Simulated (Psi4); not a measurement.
**SnNH4Cl (SMILES [NH2][SnH2][Cl]) at B3LYP/def2-TZVPD (density fitting, core potential, sweep point 8)**

What is the vertical ionisation energy of SnNH4Cl at B3LYP/def2-TZVPD (density fitting, core potential, sweep point 8)? 

The results are computed with Psi4 1.11.

4 further runs of the same task are left out: 4 set aside as unsound or not needed. Runs told in other sessions of the task aren't counted.

## (1) The structure to begin with

The species is SnNH4Cl (7 atoms), meant as a singlet with charge 0. As SMILES, `[NH2][SnH2][Cl]`. The shape is that of a PBE0-D4/def2-TZVP optimisation. This is one conformer, not always the lowest.

Bond lengths: N1–Sn2 2.002 Å, Sn2–Cl3 2.335 Å, N1–H4 1.009 Å, N1–H5 1.009 Å, Sn2–H6 1.700 Å, Sn2–H7 1.700 Å. Angles: N1–Sn2–Cl3 106.6°, N1–Sn2–H6 110.9°, N1–Sn2–H7 110.9°, Cl3–Sn2–H6 105.3°, Cl3–Sn2–H7 105.3°, Sn2–N1–H4 116.4°, Sn2–N1–H5 116.4°, H6–Sn2–H7 117.0°, H4–N1–H5 109.9°.

## (2) The energy at B3LYP/def2-TZVPD (density fitting, core potential, sweep point 8)

run.py

```python
import psi4

psi4.set_memory('1600 MB')
psi4.set_num_threads(1)
psi4.core.set_output_file('psi4.out', False)

molecule = psi4.geometry("""
0 1
N     -1.83832557    -0.03798350    -1.57829926
Sn     1.06259300     0.07823466     0.84867600
Cl     1.59946419    -4.03173069     2.36404738
H     -3.40812107     0.91746203    -1.07052985
H     -1.42938884     0.31218276    -3.40717620
H      0.32654467     1.84588448     3.42909703
H      3.80288485     0.78763785    -0.67217558
units au
symmetry c1
""")

psi4.set_options(dict(basis='def2-TZVPD', puream=True, scf_type='df', dft_radial_points=250, dft_spherical_points=1202))

e_tot, wfn = psi4.energy("B3LYP", return_wfn=True)
print(f'B3LYP energy: {e_tot:.10f} Eh')
```

Launch:

```bash
$ python run.py
```

psi4.out:

```text
[...]
    !!!  WARNING: ECP capability is in beta. Please check occupations closely.  !!!
[...]
  Running in c1 symmetry.
[...]
  Nuclear repulsion =  186.923705874778818
[...]
  Multiplicity = 1
[...]
  Nalpha       = 25
  Nbeta        = 25
[...]
    Number of basis functions: 175
[...]
   @DF-RKS iter   1:  -731.21740955984114   -8.09029e-01   6.74404e-03 DIIS/ADIIS
[...]
   @DF-RKS iter   9:  -731.82638909202956   -2.46609e-07   8.83208e-07 DIIS
[...]
    Orbital Energies [Eh]
    ---------------------
    Doubly Occupied:
       1A   -101.496337     2A    -14.311628     3A     -9.429382
       4A     -7.188470     5A     -7.183453     6A     -7.183361
       7A     -5.126558     8A     -3.469372     9A     -3.466003
      10A     -3.465955    11A     -1.057592    12A     -1.054303
      13A     -1.052030    14A     -1.048377    15A     -1.047502
      16A     -0.842799    17A     -0.790461    18A     -0.529400
      19A     -0.494263    20A     -0.388632    21A     -0.362026
      22A     -0.359760    23A     -0.308829    24A     -0.304254
      25A     -0.273780
[...]
  @DF-RKS Final Energy:  -731.82638909202956
   => Energetics <=
    Nuclear Repulsion Energy =            186.9237058747788183
    One-Electron Energy =               -1461.5872136113102897
    Two-Electron Energy =                 587.1541036752890932
    DFT Exchange-Correlation Energy =     -44.3169850307871158
    Empirical Dispersion Energy =           0.0000000000000000
    VV10 Nonlocal Energy =                  0.0000000000000000
    Total Energy =                       -731.8263890920295580
[...]
 Multipole Moments:
 ------------------------------------------------------------------------------------
     Multipole            Electronic (a.u.)      Nuclear  (a.u.)        Total (a.u.)
 ------------------------------------------------------------------------------------
 L = 1.  Multiply by 2.5417464519 to convert [e a0] to [Debye]
 Dipole X            :          8.2070507           -8.3750827           -0.1680321
 Dipole Y            :         27.4179294          -26.1362595            1.2816698
 Dipole Z            :         -0.1255162           -0.3481298           -0.4736460
 Magnitude           :                                                    1.3766818
[...]
```

The script printed:

```text
B3LYP energy: -731.8263890920 Eh
```

It took 2.7 min on 1 thread of Intel Xeon Platinum 8488C (Sapphire Rapids), shared host; peak memory 1.5 GiB.

## (3) The doublet cation

clh4nsn.py

```python
import psi4

psi4.set_memory('1600 MB')
psi4.set_num_threads(1)
psi4.core.set_output_file('psi4.out', False)

geom = psi4.geometry("""
1 2
N     -1.83832557    -0.03798350    -1.57829926
Sn     1.06259300     0.07823466     0.84867600
Cl     1.59946419    -4.03173069     2.36404738
H     -3.40812107     0.91746203    -1.07052985
H     -1.42938884     0.31218276    -3.40717620
H      0.32654467     1.84588448     3.42909703
H      3.80288485     0.78763785    -0.67217558
units au
symmetry c1
""")

psi4.set_options({
    'basis': 'def2-TZVPD',
    'reference': 'uks',
    'puream': True,
    'scf_type': 'df',
    'dft_radial_points': 250,
    'dft_spherical_points': 1202,
    'maxiter': 100,
})

result = psi4.energy('B3LYP', molecule=geom)
print('E =', round(result, 9))
```

Launch:

```bash
$ python clh4nsn.py
```

psi4.out:

```text
[...]
    !!!  WARNING: ECP capability is in beta. Please check occupations closely.  !!!
[...]
  Running in c1 symmetry.
[...]
  Nuclear repulsion =  186.923705874778818
[...]
  Multiplicity = 2
[...]
  Nalpha       = 25
  Nbeta        = 24
[...]
    Number of basis functions: 175
[...]
   @DF-UKS iter   1:  -730.80549465887668   -3.97114e-01   6.68916e-03 ADIIS/DIIS
[...]
   @DF-UKS iter  16:  -731.46443193074674   -1.62216e-07   8.94992e-07 DIIS
[...]
   @S^2 Observed:                7.569363566E-01
[...]
    Orbital Energies [Eh]
    ---------------------
    Alpha Occupied:
       1A   -101.695213     2A    -14.653132     3A     -9.626481
       4A     -7.387979     5A     -7.380277     6A     -7.379323
       7A     -5.344482     8A     -3.687847     9A     -3.685350
      10A     -3.681480    11A     -1.283397    12A     -1.272459
      13A     -1.267949    14A     -1.264793    15A     -1.264313
      16A     -1.161345    17A     -0.984467    18A     -0.792868
      19A     -0.767137    20A     -0.655609    21A     -0.626348
      22A     -0.560046    23A     -0.545830    24A     -0.499214
      25A     -0.489644
    Alpha Virtual:
[...]
  @DF-UKS Final Energy:  -731.46443193074674
   => Energetics <=
    Nuclear Repulsion Energy =            186.9237058747788183
    One-Electron Energy =               -1450.3568205198916985
    Two-Electron Energy =                 576.0358972367541810
    DFT Exchange-Correlation Energy =     -44.0672145223880207
    Empirical Dispersion Energy =           0.0000000000000000
    VV10 Nonlocal Energy =                  0.0000000000000000
    Total Energy =                       -731.4644319307467413
  UHF NO Occupations:
  HONO-2 :   23  A 1.9993212
  HONO-1 :   24  A 1.9978947
[...]
 Multipole Moments:
 ------------------------------------------------------------------------------------
     Multipole            Electronic (a.u.)      Nuclear  (a.u.)        Total (a.u.)
 ------------------------------------------------------------------------------------
 L = 1.  Multiply by 2.5417464519 to convert [e a0] to [Debye]
 Dipole X            :          6.9475498           -8.3750827           -1.4275329
 Dipole Y            :         27.6288497          -26.1362595            1.4925902
 Dipole Z            :         -1.2509636           -0.3481298           -1.5990934
 Magnitude           :                                                    2.6120443
[...]
```

On the terminal:

```text
E = -731.464431931
```

Wall time 6.7 min (1 thread of Intel Xeon Platinum 8488C (Sapphire Rapids), shared host); peak memory 1.5 GiB.

## (4) Outcome

Level: B3LYP/def2-TZVPD (density fitting, core potential, sweep point 8).

```
                                          quantity          value
                     singlet SnNH4Cl: total energy  -731.82639 Eh
                    singlet SnNH4Cl: dipole moment         3.50 D
                      singlet SnNH4Cl: HOMO energy       -7.45 eV
                      singlet SnNH4Cl: LUMO energy       -0.95 eV
                    singlet SnNH4Cl: HOMO–LUMO gap        6.50 eV
                      doublet cation: total energy  -731.46443 Eh
doublet cation: HOMO energy (highest over α and β)      -13.25 eV
 doublet cation: LUMO energy (lowest over α and β)      -12.21 eV
                              doublet cation: ⟨S²⟩          0.757
vertical ionisation energy (to the doublet cation)       9.849 eV
```

In words: The vertical ionisation energy comes to 9.85 eV (227 kcal/mol). The negative HOMO energy of the first species, 7.45 eV, lies 2.40 eV below that difference.
